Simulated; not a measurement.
# ScAl: the cost of one run

Program: an electronic-structure code. Level of theory: DFT PBE, scalar-relativistic, plane waves, PAW. These are calculated values, not measurements.

## (1) Starting point

It takes space group R-3m (No. 166, trigonal). The conventional cell has a = 3.809 Å, b = 3.809 Å, c = 9.471 Å, α = 90.00°, β = 90.00°, γ = 120.00°. Around Sc (site symmetry -3m) lie 6 Al at 2.71 Å. Around Al (site symmetry -3m) lie 6 Sc at 2.71 Å.

Coordinates:

```xyz
2
Lattice="1.9045 1.0996 3.1570 -1.9045 1.0996 3.1570 0.0000 -2.1991 3.1570" Properties=species:S:1:pos:R:3 pbc="T T T"
Sc    0.0000    0.0000    0.0000
Al    0.0000    0.0000    4.7355
```

This is candidate A: FeO type (R-3m, No. 166).

(A quick probe on a coarse mesh, which set the mesh and smearing, is not shown.)

## (3) A loose first relaxation (candidate A)

Input file input.yaml:

```yaml
crystal:
  lattice:
    - [1.9044922487, 1.0995591125, 3.1569926499]
    - [-1.9044922487, 1.0995591125, 3.1569926499]
    - [0.0, -2.1991182251, 3.1569926499]
  atoms:
    - { symbol: Sc, position: [0.0, 0.0, 0.0] }
    - { symbol: Al, position: [0.5, 0.5, 0.5] }
basis:
  ecutwfc: 420
kpoints:
  mp_grid: { grid: [6, 6, 6] }
hamiltonian:
  xc: pbe
scf:
  occupations: { method: gaussian, width: 0.1 }
  lower_state_search: "off"
output:
  forces: true
  stress: true
  eigenvalues: true
relax:
  adjacent_minimum: "off"
  f_tol: 0.04
  max_steps: 70
  cell: { stress_tol: 0.4 }
```

Command:

```sh
> dft run input.yaml --threads 1 --pin off --max-ram 2560MiB --backend cpu --events-out ev --progress --plain --runs-dir out
```

What time and memory should one allow on 1 thread of Intel Xeon Platinum 8488C (Sapphire Rapids), shared host?

About 23 s, with a peak of 0.38 GiB.
